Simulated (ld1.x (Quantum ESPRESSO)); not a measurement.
**B: generating and testing an ultrasoft potential**

Task: generate the file, and judge it by its errors in other configurations, its logarithmic derivatives, its ghosts and its cutoff.

Method: ld1.x (Quantum ESPRESSO) 7.5, PBE, scalar-relativistic.

**1. The design**

Typed settings, in words:

```json
{
  "element": "boron (B, Z = 5)",
  "type": "ultrasoft",
  "frozen core": "[He]",
  "valence charge": "3",
  "reference configuration": "2s2 2p1",
  "partial waves": "2s (bound): rcut 1.45, rcutus 1.55 bohr; 2s channel at 0.9 Ry: rcut 1.45, rcutus 1.55 bohr; 2p (bound): rcut 3.70, rcutus 4.25 bohr; 2p channel at 3.5 Ry: rcut 3.70, rcutus 4.25 bohr; 3d channel at -0.05 Ry: rcut 3.40, rcutus 4.65 bohr; 3d channel at 1.1 Ry: rcut 3.40, rcutus 4.65 bohr",
  "local potential": "all-electron potential smoothed inside 2.85 bohr (lloc = -1)",
  "core correction": "a·sin(br)/r model core inside 1.50 bohr",
  "augmentation charge": "built from norm-conserving waves at rcut, not smoothed further"
}
```

The outer shells as boxes (Hund's rule for the drawing; the calculation is spin-unpolarised):

```
[He] core
2s [↑↓]
2p [↑ ][  ][  ]
```

An earlier all-electron run gives the scale for the radii.

All-electron outer shells of the reference configuration (PBE, scalar-relativistic, ld1.x):

```json
{"shell": "1s", "level (eV)": "-180.59", "outermost node (bohr)": "–", "outermost maximum (bohr)": "0.21"}
{"shell": "2s", "level (eV)": "-9.44", "outermost node (bohr)": "0.46", "outermost maximum (bohr)": "1.52"}
{"shell": "2p", "level (eV)": "-3.61", "outermost node (bohr)": "–", "outermost maximum (bohr)": "1.57"}
```

**2. Generation**

Input file B.in:

```
 &input
   title='B', zed=5., rel=1, dft='PBE', iswitch=3,
   config='[He] 2s2 2p1 3d-2',
   nld=3, rlderiv=5.05, eminld=-3.0, emaxld=5.0, deld=0.02
 /
 &inputp
   pseudotype=3, tm=.true., lloc=-1, rcloc=2.85,
   nlcc=.true., rcore=1.50,
   file_pseudopw='B.UPF', file_wfcaegen='ae.wfc', file_wfcncgen='nc.wfc', file_beta='beta', file_chi='chi', file_wfcusgen='us.wfc'
 /
6
2S  1  0   2.00   0.00  1.45  1.55  0.0
2S  1  0   0.00   0.90  1.45  1.55  0.0
2P  2  1   1.00   0.00  3.70  4.25  0.0
2P  2  1   0.00   3.50  3.70  4.25  0.0
3D  3  2  -2.00  -0.05  3.40  4.65  0.0
3D  3  2  -2.00   1.10  3.40  4.65  0.0
 &test
   configts(1)='2s2 2p1'
 /
```

Command:

```sh
ld1.x < B.in > B.out
```

Output in B.out (without the banner and most projector matrices):

```text
     Program LD1 v.7.5
     --------------------------- All-electron run ----------------------------

     B
     scalar relativistic calculation

     atomic number is  5.00
     dft =PBE   lsd =0 sic =0 latt =0  beta=0.20 tr2=1.0E-14
     Exchange-correlation= PBE
                           (   1   4   3   4   0   0   0)
     mesh =1059 r(mesh) = 101.04461 a.u. xmin = -7.00 dx = 0.01250
     1 Ry =  13.60569312 eV, c = 137.03599908

     n l     nl                  e(Ry)          e(Ha)          e(eV)
     1 0     1S 1( 2.00)       -13.2731        -6.6366      -180.5900
     2 0     2S 1( 2.00)        -0.6941        -0.3470        -9.4431
     2 1     2P 1( 1.00)        -0.2651        -0.1326        -3.6070

     final scf error:  7.5E-15 reached in  32 iterations

     Etot =     -49.206684 Ry,     -24.603342 Ha,    -669.491037 eV

     Ekin =      49.037301 Ry,      24.518651 Ha,     667.186471 eV
     Encl =    -113.771076 Ry,     -56.885538 Ha,   -1547.934352 eV
     Eh   =      23.125741 Ry,      11.562870 Ha,     314.641731 eV
     Exc  =      -7.598649 Ry,      -3.799325 Ha,    -103.384887 eV

     normalization and overlap integrals

     s(1S/1S) =  1.000000  <r> =   0.3294  <r2> =    0.1474  r(max) =   0.2103
     s(2S/2S) =  1.000000  <r> =   1.9516  <r2> =    4.5978  r(max) =   1.5152
     s(2P/2P) =  1.000000  <r> =   2.3015  <r2> =    6.8902  r(max) =   1.5731

     ------------------------ End of All-electron run ------------------------

     --------------------- Generating US pseudopotential ---------------------

      Generating local potential from pseudized AE potential:
      Matching radius rcloc =   2.8500

      Local pseudo, rcloc= 2.831 Estimated cut-off energy=     3.06 Ry

      Computing core charge for nlcc:

       r > 1.52 : true rho core
       r < 1.52 : rho core = a sin(br)/r    a=   0.01  b=   1.90

      Integrated core pseudo-charge :   0.01

      Wfc   2S  rcut= 1.441  Using Troullier-Martins method
      Wfc-us  2S rcutus= 1.554  Estimated cut-off energy=    18.50 Ry

      Wfc   2S  rcut= 1.441  Using Troullier-Martins method
      Wfc-us  2S rcutus= 1.554  Estimated cut-off energy=    22.03 Ry

      Wfc   2P  rcut= 3.727  Using Troullier-Martins method
      Wfc-us  2P rcutus= 4.223  Estimated cut-off energy=     4.61 Ry

      Wfc   2P  rcut= 3.727  Using Troullier-Martins method
      Wfc-us  2P rcutus= 4.223  Estimated cut-off energy=     5.38 Ry

      Wfc   3D  rcut= 3.372  Using Troullier-Martins method
      Wfc-us  3D rcutus= 4.667  Estimated cut-off energy=    10.11 Ry

      Wfc   3D  rcut= 3.372  Using Troullier-Martins method
      Wfc-us  3D rcutus= 4.667  Estimated cut-off energy=     8.84 Ry

     ------------------- End of pseudopotential generation -------------------

     [... the all-electron block is printed once more ...]


     Computing logarithmic derivative in   5.06235
     Computing logarithmic derivative in   5.06235
     Computing the partial wave expansion
     R is outside the sphere for l=    0 j= 0.00
     R is outside the sphere for l=    0 j= 0.00
     R is outside the sphere for l=    1 j= 0.00
     R is outside the sphere for l=    1 j= 0.00
     R is outside the sphere for l=    2 j= 0.00
     R is outside the sphere for l=    2 j= 0.00

     ---------------------- Testing the pseudopotential ----------------------

     B
     scalar relativistic calculation

     atomic number is  5.00   valence charge is  3.00
     dft =PBE   lsd =0 sic =0 latt =0  beta=0.20 tr2=1.0E-14
     mesh =1059 r(mesh) = 101.04461 xmin = -7.00 dx = 0.01250

     n l     nl             e AE (Ry)        e PS (Ry)    De AE-PS (Ry)
     1 0     2S   1( 2.00)       -0.69405       -0.69405        0.00000
     2 1     2P   1( 1.00)       -0.26511       -0.26511        0.00000

     eps = 1.8E-17  iter =  3

     Etot =     -49.206684 Ry,     -24.603342 Ha,    -669.491037 eV
     Etotps =    -5.128807 Ry,      -2.564404 Ha,     -69.780975 eV

     Ekin =       1.482438 Ry,       0.741219 Ha,      20.169602 eV
     Encl =      -9.170578 Ry,      -4.585289 Ha,    -124.772064 eV
     Ehrt =       3.930285 Ry,       1.965143 Ha,      53.474257 eV
     Ecxc =      -1.594324 Ry,      -0.797162 Ha,     -21.691884 eV
     (Ecc =      -0.001337 Ry,      -0.000669 Ha,      -0.018196 eV)
     Epseu=       0.223371 Ry,       0.111685 Ha,       3.039115 eV

     ---------------------- End of pseudopotential test ----------------------
```

It took 0.92 s on 1 thread, shared host. This counts the later configuration tests of the new file too.

All-electron and pseudo partial waves u(r) = r·R(r), from the program's wave files:

```csv
r (bohr),2s AE,2s PS
0.233,-0.2811,0.1809
0.465,0.0061,0.3491
0.698,0.3180,0.4955
0.930,0.5417,0.6109
1.162,0.6739,0.6904
1.395,0.7302,0.7313
1.628,0.7320,0.7320
1.860,0.6990,0.6990
2.093,0.6458,0.6458
2.325,0.5831,0.5831
2.558,0.5175,0.5175
2.790,0.4537,0.4537
3.023,0.3937,0.3937
3.255,0.3393,0.3393
3.488,0.2906,0.2906
3.720,0.2479,0.2479
3.953,0.2105,0.2105
4.185,0.1784,0.1784
4.418,0.1506,0.1506
4.650,0.1270,0.1270
4.883,0.1068,0.1068
5.115,0.0897,0.0897
5.348,0.0751,0.0751
5.580,0.0629,0.0629
5.813,0.0525,0.0525
6.045,0.0439,0.0439
```

**3. Testing the new file in other configurations**

Input file B.test.in:

```
 &input
   title='B', zed=5., rel=1, dft='PBE', iswitch=2,
   config='[He] 2s2 2p1 3d-2'
 /
 &test
   file_pseudo='B.UPF', nconf=8,
   configts(1)='2s2 2p1',
   configts(2)='2s2 2p0',
   configts(3)='2s1 2p0',
   configts(4)='2s2 2p0.5',
   configts(5)='2s2 2p1.3',
   configts(6)='2s1 2p2',
   configts(7)='2s0 2p3',
   configts(8)='2s1 2p1'
 /
```

Command:

```sh
ld1.x < B.test.in > B.test.out
```

B.test.out, the pseudopotential blocks, each with the warnings that came before it:

```text
     ---------------------- Testing the pseudopotential ----------------------

     B
     scalar relativistic calculation

     atomic number is  5.00   valence charge is  3.00
     dft =PBE   lsd =0 sic =0 latt =0  beta=0.20 tr2=1.0E-14
     mesh =1059 r(mesh) = 101.04461 xmin = -7.00 dx = 0.01250

     n l     nl             e AE (Ry)        e PS (Ry)    De AE-PS (Ry)
     1 0     2S   1( 2.00)       -0.69405       -0.69405        0.00000
     2 1     2P   1( 1.00)       -0.26511       -0.26511        0.00000

     eps = 1.7E-17  iter =  3

     Etot =     -49.206684 Ry,     -24.603342 Ha,    -669.491038 eV
     Etotps =    -5.128807 Ry,      -2.564404 Ha,     -69.780975 eV

     Ekin =       1.482438 Ry,       0.741219 Ha,      20.169602 eV
     Encl =      -9.170578 Ry,      -4.585289 Ha,    -124.772064 eV
     Ehrt =       3.930285 Ry,       1.965143 Ha,      53.474257 eV
     Ecxc =      -1.594324 Ry,      -0.797162 Ha,     -21.691884 eV
     (Ecc =      -0.001337 Ry,      -0.000669 Ha,      -0.018196 eV)
     Epseu=       0.223371 Ry,       0.111685 Ha,       3.039115 eV

     ---------------------- End of pseudopotential test ----------------------

     Warning: n=2, l=1 expected 0 nodes, found 2
     ---------------------- Testing the pseudopotential ----------------------

     B
     scalar relativistic calculation

     atomic number is  5.00   valence charge is  3.00
     dft =PBE   lsd =0 sic =0 latt =0  beta=0.20 tr2=1.0E-14
     mesh =1059 r(mesh) = 101.04461 xmin = -7.00 dx = 0.01250

     n l     nl             e AE (Ry)        e PS (Ry)    De AE-PS (Ry)
     1 0     2S   1( 2.00)       -1.43403       -1.41402       -0.02001  !
     2 1     2P   1( 0.00)       -0.98227       -0.93401       -0.04826  !

     eps = 1.7E-15  iter =  9

     Etot =     -48.602552 Ry,     -24.301276 Ha,    -661.271411 eV
     Etotps =    -4.537962 Ry,      -2.268981 Ha,     -61.742115 eV
     dEtot_ae =       0.604131 Ry
     dEtot_ps =       0.590845 Ry,   Delta E=       0.013286 Ry

     Ekin =       1.413550 Ry,       0.706775 Ha,      19.232332 eV
     Encl =      -6.675951 Ry,      -3.337976 Ha,     -90.830946 eV
     Ehrt =       2.014780 Ry,       1.007390 Ha,      27.412477 eV
     Ecxc =      -1.084691 Ry,      -0.542345 Ha,     -14.757967 eV
     (Ecc =      -0.001337 Ry,      -0.000669 Ha,      -0.018196 eV)
     Epseu=      -0.205650 Ry,      -0.102825 Ha,      -2.798011 eV

     ---------------------- End of pseudopotential test ----------------------

     ---------------------- Testing the pseudopotential ----------------------

     B
     scalar relativistic calculation

     atomic number is  5.00   valence charge is  3.00
     dft =PBE   lsd =0 sic =0 latt =0  beta=0.20 tr2=1.0E-14
     mesh =1059 r(mesh) = 101.04461 xmin = -7.00 dx = 0.01250

     n l     nl             e AE (Ry)        e PS (Ry)    De AE-PS (Ry)
     1 0     2S   1( 1.00)       -2.31339       -2.28200       -0.03139  !
     2 1     2P   1( 0.00)       -1.87356       -1.87356        0.00000

     eps = 8.4E-15  iter = 11

     Etot =     -46.734041 Ry,     -23.367020 Ha,    -635.849013 eV
     Etotps =    -2.694476 Ry,      -1.347238 Ha,     -36.660218 eV
     dEtot_ae =       2.472643 Ry
     dEtot_ps =       2.434331 Ry,   Delta E=       0.038312 Ry

     Ekin =       0.850440 Ry,       0.425220 Ha,      11.570831 eV
     Encl =      -3.489297 Ry,      -1.744648 Ha,     -47.474300 eV
     Ehrt =       0.543169 Ry,       0.271584 Ha,       7.390190 eV
     Ecxc =      -0.481804 Ry,      -0.240902 Ha,      -6.555275 eV
     (Ecc =      -0.001337 Ry,      -0.000669 Ha,      -0.018196 eV)
     Epseu=      -0.116985 Ry,      -0.058493 Ha,      -1.591663 eV

     ---------------------- End of pseudopotential test ----------------------

     ---------------------- Testing the pseudopotential ----------------------

     B
     scalar relativistic calculation

     atomic number is  5.00   valence charge is  3.00
     dft =PBE   lsd =0 sic =0 latt =0  beta=0.20 tr2=1.0E-14
     mesh =1059 r(mesh) = 101.04461 xmin = -7.00 dx = 0.01250

     n l     nl             e AE (Ry)        e PS (Ry)    De AE-PS (Ry)
     1 0     2S   1( 2.00)       -1.03851       -1.03966        0.00115
     2 1     2P   1( 0.50)       -0.59442       -0.58662       -0.00780  !

     eps = 3.8E-16  iter = 15

     Etot =     -48.994466 Ry,     -24.497233 Ha,    -666.603665 eV
     Etotps =    -4.917380 Ry,      -2.458690 Ha,     -66.904365 eV
     dEtot_ae =       0.212218 Ry
     dEtot_ps =       0.211427 Ry,   Delta E=       0.000791 Ry

     Ekin =       1.428904 Ry,       0.714452 Ha,      19.441225 eV
     Encl =      -7.981016 Ry,      -3.990508 Ha,    -108.587252 eV
     Ehrt =       2.926714 Ry,       1.463357 Ha,      39.819967 eV
     Ecxc =      -1.346713 Ry,      -0.673356 Ha,     -18.322958 eV
     (Ecc =      -0.001337 Ry,      -0.000669 Ha,      -0.018196 eV)
     Epseu=       0.054731 Ry,       0.027366 Ha,       0.744654 eV

     ---------------------- End of pseudopotential test ----------------------

     ---------------------- Testing the pseudopotential ----------------------

     B
     scalar relativistic calculation

     atomic number is  5.00   valence charge is  3.00
     dft =PBE   lsd =0 sic =0 latt =0  beta=0.20 tr2=1.0E-14
     mesh =1059 r(mesh) = 101.04461 xmin = -7.00 dx = 0.01250

     n l     nl             e AE (Ry)        e PS (Ry)    De AE-PS (Ry)
     1 0     2S   1( 2.00)       -0.51890       -0.51193       -0.00697  !
     2 1     2P   1( 1.30)       -0.10161       -0.09664       -0.00496

     eps = 4.9E-15  iter = 16

     Etot =     -49.260950 Ry,     -24.630475 Ha,    -670.229365 eV
     Etotps =    -5.182407 Ry,      -2.591203 Ha,     -70.510233 eV
     dEtot_ae =      -0.054266 Ry
     dEtot_ps =      -0.053600 Ry,   Delta E=      -0.000667 Ry

     Ekin =       1.527224 Ry,       0.763612 Ha,      20.778942 eV
     Encl =      -9.787078 Ry,      -4.893539 Ha,    -133.159980 eV
     Ehrt =       4.524908 Ry,       2.262454 Ha,      61.564504 eV
     Ecxc =      -1.721761 Ry,      -0.860880 Ha,     -23.425749 eV
     (Ecc =      -0.001337 Ry,      -0.000669 Ha,      -0.018196 eV)
     Epseu=       0.274301 Ry,       0.137150 Ha,       3.732050 eV

     ---------------------- End of pseudopotential test ----------------------

     ---------------------- Testing the pseudopotential ----------------------

     B
     scalar relativistic calculation

     atomic number is  5.00   valence charge is  3.00
     dft =PBE   lsd =0 sic =0 latt =0  beta=0.20 tr2=1.0E-14
     mesh =1059 r(mesh) = 101.04461 xmin = -7.00 dx = 0.01250

     n l     nl             e AE (Ry)        e PS (Ry)    De AE-PS (Ry)
     1 0     2S   1( 1.00)       -0.72916       -0.74687        0.01771  !
     2 1     2P   1( 2.00)       -0.29827       -0.31036        0.01210  !

     eps = 4.3E-16  iter = 22

     Etot =     -48.776654 Ry,     -24.388327 Ha,    -663.640180 eV
     Etotps =    -4.696011 Ry,      -2.348006 Ha,     -63.892491 eV
     dEtot_ae =       0.430030 Ry
     dEtot_ps =       0.432796 Ry,   Delta E=      -0.002766 Ry

     Ekin =       1.197052 Ry,       0.598526 Ha,      16.286728 eV
     Encl =      -8.906161 Ry,      -4.453080 Ha,    -121.174492 eV
     Ehrt =       3.765357 Ry,       1.882679 Ha,      51.230298 eV
     Ecxc =      -1.533981 Ry,      -0.766991 Ha,     -20.870877 eV
     (Ecc =      -0.001337 Ry,      -0.000669 Ha,      -0.018196 eV)
     Epseu=       0.781721 Ry,       0.390860 Ha,      10.635852 eV

     ---------------------- End of pseudopotential test ----------------------

     ---------------------- Testing the pseudopotential ----------------------

     B
     scalar relativistic calculation

     atomic number is  5.00   valence charge is  3.00
     dft =PBE   lsd =0 sic =0 latt =0  beta=0.20 tr2=1.0E-14
     mesh =1059 r(mesh) = 101.04461 xmin = -7.00 dx = 0.01250

     n l     nl             e AE (Ry)        e PS (Ry)    De AE-PS (Ry)
     1 0     2S   1( 0.00)       -0.75829       -0.79796        0.03967  !
     2 1     2P   1( 3.00)       -0.32646       -0.35370        0.02724  !

     eps = 1.3E-15  iter = 11

     Etot =     -48.345216 Ry,     -24.172608 Ha,    -657.770177 eV
     Etotps =    -4.255700 Ry,      -2.127850 Ha,     -57.901746 eV
     dEtot_ae =       0.861467 Ry
     dEtot_ps =       0.873107 Ry,   Delta E=      -0.011640 Ry

     Ekin =       0.852162 Ry,       0.426081 Ha,      11.594249 eV
     Encl =      -8.643136 Ry,      -4.321568 Ha,    -117.595861 eV
     Ehrt =       3.616175 Ry,       1.808088 Ha,      49.200574 eV
     Ecxc =      -1.479845 Ry,      -0.739923 Ha,     -20.134318 eV
     (Ecc =      -0.001337 Ry,      -0.000669 Ha,      -0.018196 eV)
     Epseu=       1.398945 Ry,       0.699472 Ha,      19.033610 eV

     ---------------------- End of pseudopotential test ----------------------

     ---------------------- Testing the pseudopotential ----------------------

     B
     scalar relativistic calculation

     atomic number is  5.00   valence charge is  3.00
     dft =PBE   lsd =0 sic =0 latt =0  beta=0.20 tr2=1.0E-14
     mesh =1059 r(mesh) = 101.04461 xmin = -7.00 dx = 0.01250

     n l     nl             e AE (Ry)        e PS (Ry)    De AE-PS (Ry)
     1 0     2S   1( 1.00)       -1.43999       -1.47675        0.03677  !
     2 1     2P   1( 1.00)       -0.98910       -0.99080        0.00170

     eps = 2.2E-15  iter = 22

     Etot =     -48.151191 Ry,     -24.075596 Ha,    -655.130332 eV
     Etotps =    -4.054783 Ry,      -2.027392 Ha,     -55.168136 eV
     dEtot_ae =       1.055492 Ry
     dEtot_ps =       1.074024 Ry,   Delta E=      -0.018531 Ry

     Ekin =       0.955466 Ry,       0.477733 Ha,      12.999773 eV
     Encl =      -6.376142 Ry,      -3.188071 Ha,     -86.751831 eV
     Ehrt =       1.871529 Ry,       0.935764 Ha,      25.463444 eV
     Ecxc =      -1.010514 Ry,      -0.505257 Ha,     -13.748745 eV
     (Ecc =      -0.001337 Ry,      -0.000669 Ha,      -0.018196 eV)
     Epseu=       0.504879 Ry,       0.252439 Ha,       6.869223 eV

     ---------------------- End of pseudopotential test ----------------------
```

The tests as a table, with energies relative to 2s2 2p1. A star marks tests that logged a warning.

```tsv
valence configuration	charge	ΔE all-electron (eV)	error AE − PS (meV)
2s2 2p0 *	+1	8.220	+181
2s1 2p0	+2	33.642	+521
2s2 2p0.5	+0.5	2.887	+11
2s2 2p1.3	-0.3	-0.738	-9.1
2s1 2p2	0	5.851	-38
2s0 2p3	0	11.721	-158
2s1 2p1	+1	14.361	-252
```

**4. Does it scatter like the atom?**

Taken from the files of the generation run. The phase is arctan(r·u′/u) with u = r·R, unwrapped, with energies in Ry. A pole is an energy at which the radial function vanishes at the test radius. The pseudo phase is shifted by a multiple of π to meet the all-electron one at the reference energy. Levels narrower than the energy grid can be missing from the poles. Left out: d, where the overlap operator is not positive , so their phases aren't trusted. The last column is the largest difference on the grid between −1 and +1 Ry.

| channel | radius (bohr) | reference (Ry) | poles AE | poles PS | window around the reference with phases within 0.05 rad (Ry) | largest difference near zero (rad) |
| --- | --- | --- | --- | --- | --- | --- |
| s | 5.06 | -0.69 | -0.68, 0.80, 2.96 | -0.68, 0.80, 2.97 | the whole range | 0.000 |
| p | 5.06 | -0.27 | -0.23, 0.99, 2.97 | -0.22, 2.01 | -0.3 to -0.1 | 1.226 |

Phases (rad) along the scan:

```csv
E (Ry),p AE,p PS,s AE,s PS
-3.00,1.456,1.456,1.454,1.454
-2.52,1.445,1.445,1.442,1.442
-2.04,1.430,1.431,1.427,1.427
-1.56,1.409,1.410,1.403,1.403
-1.08,1.373,1.376,1.359,1.359
-0.60,1.287,1.297,-1.773,-1.773
-0.12,-1.807,-1.771,-2.097,-2.097
0.36,-3.487,-2.261,-4.355,-4.355
0.84,-4.648,-4.225,-4.727,-4.727
1.32,-4.835,-4.586,-4.911,-4.911
1.80,-5.597,-4.686,-6.612,-6.609
2.28,-7.675,-4.742,-7.708,-7.708
2.76,-7.820,-4.795,-7.825,-7.824
3.24,-7.893,-4.870,-7.890,-7.889
3.72,-7.989,-5.085,-7.970,-7.969
4.20,-8.683,-6.998,-8.287,-8.284
4.68,-10.805,-7.652,-10.699,-10.698
```

**5. Cutoff and ghost test in a Bessel basis**

This step uses the generator's waves and projectors in a separate script. Basis: spherical Bessel functions vanishing at 20 bohr, q² up to the cutoff; potential fixed at the reference.

Even at 400 Ry an occupied level stays 296 mRy from its reference, so no cutoffs are read; the levels have long settled, so the basis size isn't the cause: the level found isn't the valence state, or the test fails for this file. The basis also finds a p level at -1.47 Ry, below the valence levels, which may be a ghost. The overlap operator is not positive in d (lowest eigenvalue -0.213), so the test is not defined there. The ghost test is not conclusive.

**6. Results**

| quantity | value |
| --- | --- |
| cutoffs | not determined |
| bound ghosts | not determined |
| largest test error (AE − PS) | +521 meV, for 2s1 2p0 |
| largest phase difference near zero energy, channels read | 1.226 rad |
| lowest eigenvalue of the overlap (Bessel basis) | -0.213 (d) |

**Reading.** The overlap operator is not positive definite in d, so a plane-wave run would break down once the basis is large enough. By total energies transferability is poor: the largest error is 521 meV on 33.6 eV, for 2s1 2p0. Even at 400 Ry an occupied level stays 296 mRy from its reference, so no cutoffs are read; the levels have long settled, so the basis size isn't the cause: the level found isn't the valence state, or the test fails for this file. The basis also finds a p level at -1.47 Ry, below the valence levels, which may be a ghost. Ghosts could not be judged. Of the channels read, p scatters worst near zero energy, by up to 1.23 rad. These are tests on the free atom; a crystal test is still owed.
